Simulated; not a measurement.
# Zn4HO: a trial structure relaxed, part 2 of 3

Aim: relax a trial structure of Zn4HO and see where it ends.

DFT PBE, scalar-relativistic, plane waves, PAW. The steps go on from the part before.

**4. A loose first relaxation**

File input.yaml:

```yaml
crystal:
  lattice:
    - [4.70424999, 0.0, 0.0]
    - [0.0, 4.70424999, 0.0]
    - [0.0, 0.0, 4.70424999]
  atoms:
    - { symbol: Zn, position: [0.25, 0.25, 0.25] }
    - { symbol: Zn, position: [0.75, 0.75, 0.25] }
    - { symbol: Zn, position: [0.75, 0.25, 0.75] }
    - { symbol: Zn, position: [0.25, 0.75, 0.75] }
    - { symbol: H, position: [0.5, 0.5, 0.5] }
    - { symbol: O, position: [0.0, 0.0, 0.0] }
basis:
  ecutwfc: 420
kpoints:
  mp_grid: { grid: [4, 4, 4] }
hamiltonian:
  xc: pbe
scf:
  occupations: { method: gaussian, width: 0.1 }
  lower_state_search: "off"
output:
  forces: true
  stress: true
  eigenvalues: true
relax:
  adjacent_minimum: "off"
  f_tol: 0.04
  max_steps: 70
  cell: { stress_tol: 0.4 }
```

On the command line:

```bash
$ dft run input.yaml --threads 1 --pin off --max-ram 2048MiB --backend cpu --events-out ev --progress --plain --runs-dir out
```

Log:

```text
Warning: RAYON_NUM_THREADS=1 ignored (pool sized by the plan → 1); use --threads N
Engine: dft, aarch64-unknown-linux-gnu
Pseudopotentials: kind: paw
Pseudopotential: Zn, paw, valence charge 12, recommended cutoff 420 eV (normal), Zn.paw
Pseudopotential: H, paw, valence charge 1, recommended cutoff 420 eV (normal), H.paw
Pseudopotential: O, paw, valence charge 6, recommended cutoff 420 eV (normal), O.paw
Functional definition: PBE
  parameter kappa = 0.804
  parameter beta = 0.06672455060314922
  exchange = pbe_x(kappa = kappa, mu = beta*pi^2/3)
  correlation = pbe_c(beta = beta)
Crystal: 6 atoms, lattice volume = 104.105 Å³
Basis set: ecut = 420 eV, 2007 PW (Γ), exchange–correlation on 64×64×64 points (8 copies of the dense FFT grid, shifted against one another)
Bands: 34, of which v1, the nominal top of the filled ones, is band 28 counted from 1 (27 counted from 0)
Symmetry: 24 space group operations
Space group: P-43m (ITA 215), of the structure as read, at distance tolerance 4.7e-5 Å
k-points: 10 of 64 (time reversal used)
Non-local potential: Zn, projectors of the file, l = 0: 2, l = 1: 2, l = 2: 3, l = 3: 1
Non-local potential: H, projectors of the file, l = 0: 2, l = 1: 1
Non-local potential: O, projectors of the file, l = 0: 2, l = 1: 2, l = 2: 1
PAW form: soft (Blöchl's): semilocal exchange-correlation on the pseudo side does not see the compensation charge
PAW one-centre angular grid: Zn, 590 points (default); XC on 64 Gauss nodes
PAW one-centre angular grid: H, 110 points (default); XC on 64 Gauss nodes
PAW one-centre angular grid: O, 110 points (default); XC on 64 Gauss nodes
Initial density: superposition of atomic densities (neutral atoms: chi_scale 0, normalization atom), corrected by the library's trained network
Initial wavefunctions: pseudopotential atomic-orbital guess
Functional: x = pbe(κ = 0.804, μ = 0.2195149727645171), c = pbe(β = 0.06672455060314922)
SCF iter   1: F=—  HF=-13856.569241 eV  |F-HF|=—  |Δ(HF+E_count)|=         —  Δρ=7.97e-3  dr2=1.14e-1  ethr=1.77e-3  ⟨swp⟩=6.9  Hψ=1402  notcnv=0
preconditioner: auto → Resta (q_TF=auto, 2.453 Å⁻¹)  ε∞=8.6  [insulator: Δε(μ)=0.367 eV  Ē_g=9.772 eV  σ=0.100 eV  W_gap=0.54  n_scr=26 (ndim 8)  ℏωp=27.0 eV  f_vac=0.000  D(μ)=1.95/eV (n_scr^D=6)  ε∞_Penn≈8.6]
SCF iter   2: F=—  HF=-13856.554985 eV  |F-HF|=—  |Δ(HF+E_count)|=   1.43e-2  Δρ=3.24e-3  dr2=2.95e-2  ethr=2.08e-4  ⟨swp⟩=1.1  Hψ=423  notcnv=0
SCF iter   3: F=—  HF=-13856.549133 eV  |F-HF|=—  |Δ(HF+E_count)|=   5.85e-3  Δρ=8.67e-4  dr2=1.96e-3  ethr=5.36e-5  ⟨swp⟩=1.9  Hψ=354  notcnv=0  defer=1
SCF iter   4: F=—  HF=-13856.549185 eV  |F-HF|=—  |Δ(HF+E_count)|=   5.16e-5  Δρ=1.11e-3  dr2=6.50e-4  ethr=3.56e-6  ⟨swp⟩=2.0  Hψ=587  notcnv=0  defer=1
SCF iter   5: F=—  HF=-13856.548733 eV  |F-HF|=—  |Δ(HF+E_count)|=   4.52e-4  Δρ=2.03e-4  dr2=2.95e-5  ethr=1.18e-6  ⟨swp⟩=2.0  Hψ=577  notcnv=0  defer=1
SCF iter   6: F=—  HF=-13856.548738 eV  |F-HF|=—  |Δ(HF+E_count)|=   5.38e-6  Δρ=3.59e-5  dr2=1.55e-6  ethr=5.37e-8  ⟨swp⟩=2.0  Hψ=575  notcnv=0  defer=1
SCF iter   7: F=-13856.548739 eV  HF=-13856.548739 eV  |F-HF|=3.14e-8  |Δ(HF+E_count)|=   3.00e-7  Δρ=9.14e-6  dr2=5.69e-8  ethr=1.82e-10  ⟨swp⟩=7.3  Hψ=1729  notcnv=0
SCF 1 converged in 7 iterations: F = -13856.548739 eV  dr2 = 5.69e-8
relax step   1: F+E_penalty+E_count = -13856.54873875 eV  Δ(F+E_penalty+E_count) = +0.000e0 eV  max|allowed force component| = 1.914e-1 eV/Å  Δτ_max = 0.0000 Å  P = -7.255 GPa  Ω = 104.105 Å³  (7 SCF iters, dr2 threshold 1.00e-7 eV, accepted)
Crystal: 6 atoms, lattice volume = 89.599 Å³
Basis set: ecut = 420 eV, 1743 PW (Γ), exchange–correlation on 64×64×64 points (8 copies of the dense FFT grid, shifted against one another)
Initial density: handed on by an earlier stage of this run
Initial wavefunctions: those handed on with the density
iter 1 solved again at ethr=3.46e-4 eV; its pass at ethr=3.10e-3 eV (dr2=1.90e-1 eV) is discarded
SCF iter   1: F=—  HF=-13857.229216 eV  |F-HF|=—  |Δ(HF+E_count)|=         —  Δρ=1.38e-2  dr2=1.92e-1  ethr=3.46e-4  ⟨swp⟩=1.0  Hψ=1857  notcnv=0
preconditioner: auto → Resta (q_TF=auto, 2.515 Å⁻¹)  ε∞=8.9  [insulator: Δε(μ)=0.211 eV  Ē_g=10.343 eV  σ=0.100 eV  W_gap=0.74  n_scr=26 (ndim 8)  ℏωp=29.1 eV  f_vac=0.000  D(μ)=1.35/eV (n_scr^D=6)  ε∞_Penn≈8.9]
SCF iter   2: F=—  HF=-13857.197443 eV  |F-HF|=—  |Δ(HF+E_count)|=   3.18e-2  Δρ=6.66e-3  dr2=5.43e-2  ethr=3.46e-4  ⟨swp⟩=2.0  Hψ=402  notcnv=0
SCF iter   3: F=—  HF=-13857.187682 eV  |F-HF|=—  |Δ(HF+E_count)|=   9.76e-3  Δρ=2.67e-3  dr2=5.38e-3  ethr=9.88e-5  ⟨swp⟩=2.5  Hψ=649  notcnv=0
SCF iter   4: F=—  HF=-13857.185066 eV  |F-HF|=—  |Δ(HF+E_count)|=   2.62e-3  Δρ=8.49e-4  dr2=5.64e-4  ethr=9.79e-6  ⟨swp⟩=2.0  Hψ=659  notcnv=0
SCF iter   5: F=—  HF=-13857.184910 eV  |F-HF|=—  |Δ(HF+E_count)|=   1.56e-4  Δρ=2.02e-4  dr2=3.81e-5  ethr=1.03e-6  ⟨swp⟩=2.1  Hψ=577  notcnv=0
SCF iter   6: F=—  HF=-13857.184906 eV  |F-HF|=—  |Δ(HF+E_count)|=   3.72e-6  Δρ=4.82e-5  dr2=3.28e-6  ethr=6.93e-8  ⟨swp⟩=2.3  Hψ=581  notcnv=0
SCF iter   7: F=-13857.184906 eV  HF=-13857.184906 eV  |F-HF|=1.40e-8  |Δ(HF+E_count)|=   8.95e-8  Δρ=1.11e-5  dr2=9.88e-8  ethr=1.09e-9  ⟨swp⟩=7.9  Hψ=1604  notcnv=0
SCF 2 converged in 7 iterations: F = -13857.184906 eV  dr2 = 9.88e-8
relax step   2: F+E_penalty+E_count = -13857.18490579 eV  Δ(F+E_penalty+E_count) = -6.362e-1 eV  max|allowed force component| = 4.334e-2 eV/Å  Δτ_max = 0.0892 Å  P = -4.388 GPa  Ω = 89.599 Å³  energy of the carried Pulay correction = +2.068e-2 eV  (7 SCF iters, dr2 threshold 6.00e-7 eV, accepted)
Crystal: 6 atoms, lattice volume = 77.871 Å³
Basis set: ecut = 420 eV, 1503 PW (Γ), exchange–correlation on 64×64×64 points (8 copies of the dense FFT grid, shifted against one another)
iter 1 solved again at ethr=3.06e-4 eV; its pass at ethr=3.10e-3 eV (dr2=1.68e-1 eV) is discarded
SCF iter   1: F=—  HF=-13857.295626 eV  |F-HF|=—  |Δ(HF+E_count)|=         —  Δρ=1.25e-2  dr2=1.70e-1  ethr=3.06e-4  ⟨swp⟩=1.0  Hψ=1879  notcnv=0
preconditioner: auto → Resta (q_TF=auto, 2.575 Å⁻¹)  ε∞=9.0  [insulator: Δε(μ)=0.546 eV  Ē_g=11.014 eV  σ=0.100 eV  W_gap=0.56  n_scr=26 (ndim 8)  ℏωp=31.2 eV  f_vac=0.000  D(μ)=1.84/eV (n_scr^D=6)  ε∞_Penn≈9.0]
SCF iter   2: F=—  HF=-13857.263348 eV  |F-HF|=—  |Δ(HF+E_count)|=   3.23e-2  Δρ=6.14e-3  dr2=5.77e-2  ethr=3.06e-4  ⟨swp⟩=2.0  Hψ=398  notcnv=0
preconditioner: auto → Kerker (q_TF=auto, 2.575 Å⁻¹)  [metal: Δε(μ)=0.071 eV  Ē_g=11.104 eV  σ=0.100 eV  W_gap=0.34  n_scr=26 (ndim 8)  ℏωp=31.2 eV  f_vac=0.000  D(μ)=1.71/eV (n_scr^D=6)]
SCF iter   3: F=—  HF=-13857.250256 eV  |F-HF|=—  |Δ(HF+E_count)|=   1.31e-2  Δρ=3.15e-3  dr2=7.35e-3  ethr=1.05e-4  ⟨swp⟩=2.5  Hψ=673  notcnv=0  defer=5
SCF iter   4: F=—  HF=-13857.246404 eV  |F-HF|=—  |Δ(HF+E_count)|=   3.85e-3  Δρ=1.11e-3  dr2=7.88e-4  ethr=1.34e-5  ⟨swp⟩=2.0  Hψ=652  notcnv=0  defer=5
SCF iter   5: F=—  HF=-13857.246303 eV  |F-HF|=—  |Δ(HF+E_count)|=   1.01e-4  Δρ=1.98e-4  dr2=6.13e-5  ethr=1.43e-6  ⟨swp⟩=2.7  Hψ=612  notcnv=0  defer=5
SCF iter   6: F=—  HF=-13857.246286 eV  |F-HF|=—  |Δ(HF+E_count)|=   1.74e-5  Δρ=7.90e-5  dr2=7.07e-6  ethr=1.11e-7  ⟨swp⟩=3.0  Hψ=606  notcnv=0  defer=5
SCF iter   7: F=-13857.246286 eV  HF=-13857.246286 eV  |F-HF|=4.88e-8  |Δ(HF+E_count)|=   9.57e-8  Δρ=2.19e-5  dr2=3.06e-7  ethr=1.09e-9  ⟨swp⟩=6.7  Hψ=1841  notcnv=0
SCF 3 converged in 7 iterations: F = -13857.246286 eV  dr2 = 3.06e-7
relax step   3: F+E_penalty+E_count = -13857.24628575 eV  Δ(F+E_penalty+E_count) = -6.138e-2 eV  max|allowed force component| = 1.830e-1 eV/Å  Δτ_max = 0.0458 Å  P = +3.758 GPa  Ω = 77.871 Å³  energy of the carried Pulay correction = +3.982e-2 eV  (7 SCF iters, dr2 threshold 6.00e-7 eV, accepted)
Crystal: 6 atoms, lattice volume = 82.379 Å³
Basis set: ecut = 420 eV, 1575 PW (Γ), exchange–correlation on 64×64×64 points (8 copies of the dense FFT grid, shifted against one another)
iter 1 solved again at ethr=1.13e-4 eV; its pass at ethr=3.10e-3 eV (dr2=6.19e-2 eV) is discarded
SCF iter   1: F=—  HF=-13857.289817 eV  |F-HF|=—  |Δ(HF+E_count)|=         —  Δρ=9.62e-3  dr2=6.17e-2  ethr=1.13e-4  ⟨swp⟩=1.0  Hψ=1937  notcnv=0
preconditioner: auto → Resta (q_TF=auto, 2.551 Å⁻¹)  ε∞=8.7  [insulator: Δε(μ)=0.361 eV  Ē_g=10.920 eV  σ=0.100 eV  W_gap=0.68  n_scr=26 (ndim 8)  ℏωp=30.3 eV  f_vac=0.000  D(μ)=1.02/eV (n_scr^D=6)  ε∞_Penn≈8.7]
SCF iter   2: F=—  HF=-13857.275635 eV  |F-HF|=—  |Δ(HF+E_count)|=   1.42e-2  Δρ=3.69e-3  dr2=8.22e-3  ethr=1.12e-4  ⟨swp⟩=2.4  Hψ=647  notcnv=0
SCF iter   3: F=—  HF=-13857.272824 eV  |F-HF|=—  |Δ(HF+E_count)|=   2.81e-3  Δρ=1.89e-3  dr2=2.50e-3  ethr=1.49e-5  ⟨swp⟩=2.0  Hψ=583  notcnv=0
SCF iter   4: F=—  HF=-13857.272223 eV  |F-HF|=—  |Δ(HF+E_count)|=   6.01e-4  Δρ=5.67e-4  dr2=1.52e-4  ethr=4.55e-6  ⟨swp⟩=2.0  Hψ=603  notcnv=0
SCF iter   5: F=—  HF=-13857.272221 eV  |F-HF|=—  |Δ(HF+E_count)|=   2.00e-6  Δρ=1.85e-4  dr2=2.27e-5  ethr=2.76e-7  ⟨swp⟩=2.0  Hψ=591  notcnv=0
SCF iter   6: F=—  HF=-13857.272224 eV  |F-HF|=—  |Δ(HF+E_count)|=   2.86e-6  Δρ=3.64e-5  dr2=1.22e-6  ethr=4.13e-8  ⟨swp⟩=2.0  Hψ=583  notcnv=0
SCF iter   7: F=-13857.272224 eV  HF=-13857.272224 eV  |F-HF|=3.71e-9  |Δ(HF+E_count)|=   1.04e-7  Δρ=9.61e-6  dr2=9.33e-8  ethr=1.09e-9  ⟨swp⟩=5.8  Hψ=1485  notcnv=0
SCF 4 converged in 7 iterations: F = -13857.272224 eV  dr2 = 9.33e-8
relax step   4: F+E_penalty+E_count = -13857.27222420 eV  Δ(F+E_penalty+E_count) = -2.594e-2 eV  max|allowed force component| = 3.062e-1 eV/Å  Δτ_max = 0.0625 Å  P = +0.958 GPa  Ω = 82.379 Å³  energy of the carried Pulay correction = +3.218e-2 eV  (7 SCF iters, dr2 threshold 6.00e-7 eV, accepted)
Crystal: 6 atoms, lattice volume = 82.872 Å³
Basis set: ecut = 420 eV, 1647 PW (Γ), exchange–correlation on 64×64×64 points (8 copies of the dense FFT grid, shifted against one another)
iter 1 solved again at ethr=8.64e-6 eV; its pass at ethr=3.10e-3 eV (dr2=4.75e-3 eV) is discarded
SCF iter   1: F=—  HF=-13857.304119 eV  |F-HF|=—  |Δ(HF+E_count)|=         —  Δρ=3.66e-3  dr2=5.08e-3  ethr=8.64e-6  ⟨swp⟩=1.9  Hψ=1667  notcnv=0
preconditioner: auto → Resta (q_TF=auto, 2.548 Å⁻¹)  ε∞=8.9  [insulator: Δε(μ)=0.225 eV  Ē_g=10.788 eV  σ=0.100 eV  W_gap=0.66  n_scr=26 (ndim 8)  ℏωp=30.3 eV  f_vac=0.000  D(μ)=0.99/eV (n_scr^D=6)  ε∞_Penn≈8.9]
SCF iter   2: F=—  HF=-13857.302947 eV  |F-HF|=—  |Δ(HF+E_count)|=   1.17e-3  Δρ=1.79e-3  dr2=1.29e-3  ethr=8.64e-6  ⟨swp⟩=2.5  Hψ=618  notcnv=0
SCF iter   3: F=—  HF=-13857.302738 eV  |F-HF|=—  |Δ(HF+E_count)|=   2.09e-4  Δρ=5.22e-4  dr2=2.19e-4  ethr=2.35e-6  ⟨swp⟩=2.0  Hψ=604  notcnv=0
SCF iter   4: F=—  HF=-13857.302634 eV  |F-HF|=—  |Δ(HF+E_count)|=   1.04e-4  Δρ=2.11e-4  dr2=5.27e-5  ethr=3.99e-7  ⟨swp⟩=2.0  Hψ=584  notcnv=0
SCF iter   5: F=—  HF=-13857.302627 eV  |F-HF|=—  |Δ(HF+E_count)|=   6.74e-6  Δρ=5.07e-5  dr2=3.54e-6  ethr=9.58e-8  ⟨swp⟩=3.0  Hψ=616  notcnv=0
SCF iter   6: F=-13857.302628 eV  HF=-13857.302628 eV  |F-HF|=3.02e-8  |Δ(HF+E_count)|=   2.80e-7  Δρ=1.26e-5  dr2=1.23e-7  ethr=1.09e-9  ⟨swp⟩=6.3  Hψ=1526  notcnv=0
SCF 5 converged in 6 iterations: F = -13857.302628 eV  dr2 = 1.23e-7
relax step   5: F+E_penalty+E_count = -13857.30262756 eV  Δ(F+E_penalty+E_count) = -3.040e-2 eV  max|allowed force component| = 1.503e-2 eV/Å  Δτ_max = 0.0332 Å  P = -0.458 GPa  Ω = 82.872 Å³  energy of the carried Pulay correction = +3.136e-2 eV  (6 SCF iters, dr2 threshold 6.00e-7 eV, accepted)
Crystal: 6 atoms, lattice volume = 82.340 Å³
iter 1 solved again at ethr=4.22e-7 eV; its pass at ethr=3.10e-3 eV (dr2=2.32e-4 eV) is discarded
SCF iter   1: F=—  HF=-13857.304400 eV  |F-HF|=—  |Δ(HF+E_count)|=         —  Δρ=4.21e-4  dr2=2.60e-4  ethr=4.22e-7  ⟨swp⟩=2.0  Hψ=1580  notcnv=0
preconditioner: auto → Resta (q_TF=auto, 2.551 Å⁻¹)  ε∞=8.9  [insulator: Δε(μ)=0.220 eV  Ē_g=10.830 eV  σ=0.100 eV  W_gap=0.66  n_scr=26 (ndim 8)  ℏωp=30.3 eV  f_vac=0.000  D(μ)=1.00/eV (n_scr^D=6)  ε∞_Penn≈8.9]
SCF iter   2: F=—  HF=-13857.304317 eV  |F-HF|=—  |Δ(HF+E_count)|=   8.34e-5  Δρ=2.12e-4  dr2=1.01e-4  ethr=4.22e-7  ⟨swp⟩=1.8  Hψ=525  notcnv=0
SCF iter   3: F=—  HF=-13857.304292 eV  |F-HF|=—  |Δ(HF+E_count)|=   2.52e-5  Δρ=1.49e-4  dr2=1.48e-5  ethr=1.84e-7  ⟨swp⟩=2.0  Hψ=603  notcnv=0
SCF iter   4: F=—  HF=-13857.304283 eV  |F-HF|=—  |Δ(HF+E_count)|=   9.16e-6  Δρ=4.00e-5  dr2=1.02e-6  ethr=2.69e-8  ⟨swp⟩=2.0  Hψ=604  notcnv=0
iter 5 did not close the SCF: its close was put off for the readings that it lacked (scf_convergence_deferred on its scf_iter line)
SCF iter   5: F=-13857.304283 eV  HF=-13857.304283 eV  |F-HF|=4.13e-9  |Δ(HF+E_count)|=   4.82e-8  Δρ=4.83e-6  dr2=2.90e-8  ethr=1.86e-9  ⟨swp⟩=2.2  Hψ=516  notcnv=0
SCF iter   6: F=-13857.304283 eV  HF=-13857.304283 eV  |F-HF|=9.04e-10  |Δ(HF+E_count)|=   1.06e-8  Δρ=1.99e-6  dr2=2.60e-9  ethr=5.27e-11  ⟨swp⟩=2.0  Hψ=1067  notcnv=0
SCF 6 converged in 6 iterations: F = -13857.304283 eV  dr2 = 2.60e-9
relax step   6: F+E_penalty+E_count = -13857.30428274 eV  Δ(F+E_penalty+E_count) = -1.655e-3 eV  max|allowed force component| = 1.809e-3 eV/Å  Δτ_max = 0.0004 Å  P = +0.005 GPa  Ω = 82.340 Å³  energy of the carried Pulay correction = +3.224e-2 eV  (6 SCF iters, dr2 threshold 5.24e-7 eV, accepted)
Basis set: ecut = 420 eV, 1575 PW (Γ), exchange–correlation on 60×60×60 points (8 copies of the dense FFT grid, shifted against one another)
Initial wavefunctions: pseudopotential atomic-orbital guess (no wavefunctions were taken with the density)
iter 1 solved again at ethr=1.05e-7 eV; its pass at ethr=3.10e-3 eV (dr2=5.75e-5 eV) is discarded
SCF iter   1: F=—  HF=-13857.288122 eV  |F-HF|=—  |Δ(HF+E_count)|=         —  Δρ=6.38e-4  dr2=6.49e-5  ethr=1.05e-7  ⟨swp⟩=3.0  Hψ=2381  notcnv=0
preconditioner: auto → Resta (q_TF=auto, 2.551 Å⁻¹)  ε∞=8.8  [insulator: Δε(μ)=0.224 eV  Ē_g=10.834 eV  σ=0.100 eV  W_gap=0.66  n_scr=26 (ndim 8)  ℏωp=30.3 eV  f_vac=0.000  D(μ)=0.99/eV (n_scr^D=6)  ε∞_Penn≈8.8]
SCF iter   2: F=—  HF=-13857.288171 eV  |F-HF|=—  |Δ(HF+E_count)|=   4.90e-5  Δρ=5.65e-4  dr2=1.06e-4  ethr=1.05e-7  ⟨swp⟩=2.0  Hψ=615  notcnv=0
SCF iter   3: F=—  HF=-13857.288188 eV  |F-HF|=—  |Δ(HF+E_count)|=   1.77e-5  Δρ=1.28e-4  dr2=4.07e-6  ethr=1.05e-7  ⟨swp⟩=2.0  Hψ=560  notcnv=0
SCF iter   4: F=—  HF=-13857.288143 eV  |F-HF|=—  |Δ(HF+E_count)|=   4.52e-5  Δρ=1.65e-5  dr2=1.55e-7  ethr=7.39e-9  ⟨swp⟩=2.0  Hψ=616  notcnv=0
SCF iter   5: F=—  HF=-13857.288144 eV  |F-HF|=—  |Δ(HF+E_count)|=   5.19e-7  Δρ=7.42e-6  dr2=1.96e-8  ethr=2.81e-10  ⟨swp⟩=2.0  Hψ=596  notcnv=0
SCF iter   6: F=-13857.288144 eV  HF=-13857.288144 eV  |F-HF|=6.91e-11  |Δ(HF+E_count)|=   4.02e-8  Δρ=1.42e-6  dr2=1.27e-9  ethr=6.98e-12  ⟨swp⟩=5.2  Hψ=1320  notcnv=0
SCF 7 converged in 6 iterations: F = -13857.288144 eV  dr2 = 1.27e-9
relax step   7: F+E_penalty+E_count = -13857.28814376 eV  Δ(F+E_penalty+E_count) = +1.614e-2 eV  max|allowed force component| = 2.449e-3 eV/Å  Δτ_max = 0.0000 Å  P = -0.209 GPa  Ω = 82.340 Å³  stress off target by 2.09e-1 GPa  SCF on the basis re-selected at this cell (its energy is not comparable with the rows above)  (6 SCF iters)
basis re-selected at this cell: Δ(F+E_penalty+E_count) = +1.614e-2 eV, ΔP = -0.214 GPa vs the last step (what re-selecting the basis moved, of the pressure what is left beyond the Pulay correction that the steps carried, after the strain that the cell walked since its last selection, with what the two solves' SCF thresholds leave and, on support functions, any second-order correction that the steps lacked; it is no measure of the basis error at this ecutwfc). The dense FFT grid was sized anew with the basis: this SCF ran on 30×30×30 points, the steps before it on 32×32×32, so part of this shift can come from that change (see relax.cell in the input reference). This SCF's stress stands 2.09e-1 GPa from its target on what of the cell is left free (relax.cell.stress_tol is 4.00e-1 GPa) and its largest allowed force component is 2.45e-3 eV/Å (relax.f_tol is 4.00e-2 eV/Å): within both
SCF converged after 6 iterations
Free energy (F): -13857.288144 eV
Harris-Foulkes:  -13857.288144 eV  (|F-HF|=6.91e-11)
Internal energy: -13857.283182 eV  (E = F + TS)
E sigma→0 (E₀):  -13857.285663 eV
Entropy (-TS):   -0.004962 eV (-0.827 meV/atom)
Fermi energy:    8.741052 eV
--- Per-component energies (eV) ---
  E_band       = 80.666592
  E_kinetic    = 708.884909
  E_local      = -7078.500974  (includes V_loc(G=0)·N_el)
  E_nonlocal   = 2502.311840
  E_hartree    = 2938.460606
  E_xc         = -629.127782
  E_vxc        = -310.401101  (∫ρ·V_xc dr)
  E_paw        = -7466.696129  (= ΣΔE_a)
  E_vpaw       = -1618.548367  (= ΣTr[D̂ρ^β])
  E_aug_tail   = -0.000266  (compensation charges beyond the density's cutoff)
  E_ewald      = -4832.615386
  E_smearing   = -0.004962  (= −TS)
  E_closure    = -0.000000  (closes the sum)
  Σ components = -13857.288144   (vs F -13857.288144, Δ=0.00e0)
--- Forces (eV/Å), atoms counted from 1 ---
  atom   1  Zn     0.00244884     0.00244884     0.00244884
  atom   2  Zn    -0.00244884    -0.00244884     0.00244884
  atom   3  Zn    -0.00244884     0.00244884    -0.00244884
  atom   4  Zn     0.00244884    -0.00244884    -0.00244884
  atom   5  H      0.00000000    -0.00000000     0.00000000
  atom   6  O     -0.00000000     0.00000000     0.00000000
  max |Σ_I F_I| component: 2.59e-17 eV/Å
--- Stress (GPa, compression-positive) ---
       -0.209100       0.000000       0.000000
        0.000000      -0.209100      -0.000000
        0.000000       0.000000      -0.209100
  P = ⅓ Tr σ = -0.2091 GPa (-2.091 kbar)
--- Band table (eV; the first three rows and the last of 10) ---
  k-point 0: bands = ["-10.9607", "-1.1042", "0.3336", "0.3336", "0.3336", "0.6562", "0.8539", "0.8539", "1.0217", "1.0217", "1.0217", "1.3994", "1.3994", "1.4919", "1.4919", "1.4919", "1.5611", "1.5611", "1.5611", "1.6218", "1.6218", "1.6218", "4.1306", "4.1306", "4.1306", "7.8364", "7.8364", "7.9311", "9.9276", "9.9276", "9.9276", "15.2469", "15.2469", "15.2469"]
  k-point 1: bands = ["-10.9429", "-1.2838", "0.4437", "0.4437", "0.6658", "0.8298", "0.9145", "0.9329", "1.0589", "1.0589", "1.0603", "1.3486", "1.4044", "1.4044", "1.4218", "1.4624", "1.5123", "1.5123", "1.5495", "1.5594", "1.6058", "1.6058", "3.5022", "4.1703", "4.1703", "5.7702", "8.4848", "8.9360", "10.0172", "10.0172", "12.8290", "12.9207", "14.1355", "14.1355"]
  k-point 2: bands = ["-10.9250", "-1.4206", "0.5879", "0.5879", "0.8953", "1.0191", "1.0447", "1.0658", "1.0721", "1.0721", "1.1104", "1.2223", "1.3346", "1.3346", "1.3819", "1.4291", "1.4291", "1.4604", "1.5081", "1.5985", "1.5985", "1.6230", "3.3025", "4.2094", "4.2094", "4.2110", "10.0259", "10.0401", "10.0909", "10.0909", "10.5432", "13.5066", "13.5066", "14.2278"]
  k-point 9: bands = ["-10.8829", "-0.6894", "0.4113", "0.4113", "0.4113", "0.9099", "0.9099", "0.9099", "1.1836", "1.1836", "1.1935", "1.1935", "1.1935", "1.4756", "1.4756", "1.4756", "1.5529", "1.5529", "1.5986", "1.5986", "1.5986", "3.3041", "3.3145", "3.3145", "3.3145", "5.9857", "5.9857", "5.9857", "10.0600", "10.0600", "10.0600", "13.3343", "17.0870", "19.7351"]
--- Relaxed structure (6 steps of the walk, 6 accepted, 1 SCFs on fresh bases) ---
  F+E_penalty+E_count = -13857.28814376 eV   max|allowed force component| = 2.449e-3 eV/Å   (the final SCF, on the basis selected at the relaxed cell)
  cell:  # Å, volume = 82.3396 Å³
    - [4.3504706892224405, -1.4294011305999014e-33, 1.027162642724181e-33]
    - [-2.4485390595048135e-33, 4.3504706892224405, -2.6963019164244756e-33]
    - [-6.162976396812536e-33, -2.6963024969155123e-33, 4.3504706892224405]
  atoms:
    - { symbol: Zn, position: [0.2629290423529626, 0.2629290423529626, 0.2629290423529626] }
    - { symbol: Zn, position: [0.7370709576470375, 0.7370709576470375, 0.2629290423529626] }
    - { symbol: Zn, position: [0.7370709576470375, 0.2629290423529626, 0.7370709576470375] }
    - { symbol: Zn, position: [0.2629290423529626, 0.7370709576470375, 0.7370709576470375] }
    - { symbol: H, position: [0.5, 0.5, 0.5] }
    - { symbol: O, position: [-7.375133037846073e-19, 3.6875665189230447e-19, -7.37513303784609e-19] }
```

It took 24 s on 1 thread of Arm Neoverse V2, shared host; peak memory 0.32 GiB.

Step by step:

```csv
step,E - E(step 1) (eV/cell),largest force component (eV/Å),pressure (GPa),volume (Å³)
1,0.0000,0.1914,-7.25,104.10
2,-0.6362,0.0433,-4.39,89.60
3,-0.6975,0.1830,3.76,77.87
4,-0.7235,0.3062,0.96,82.38
5,-0.7539,0.0150,-0.46,82.87
6,-0.7555,0.0018,0.00,82.34
7,-0.7394,0.0024,-0.21,82.34
```

Step 1 is the start. Step 7 repeats the geometry before it on a plane-wave basis chosen anew for that cell, so its energy need not be comparable with the rows above.

|  | before | after | change |
| --- | --- | --- | --- |
| a (Å) | 4.704 | 4.350 | -7.5 % |
| b (Å) | 4.704 | 4.350 | -7.5 % |
| c (Å) | 4.704 | 4.350 | -7.5 % |
| volume (Å³/atom) | 17.35 | 13.72 | -20.9 % |
| shortest distance (Å) | 2.037 | 1.786 | -12.3 % |
| space group (0.01 Å) | P-43m | P-43m | same |

Forces and stress were held to the start's 24 operations: a distortion of lower symmetry was not tested.

(Continued in part 3 of 3.)
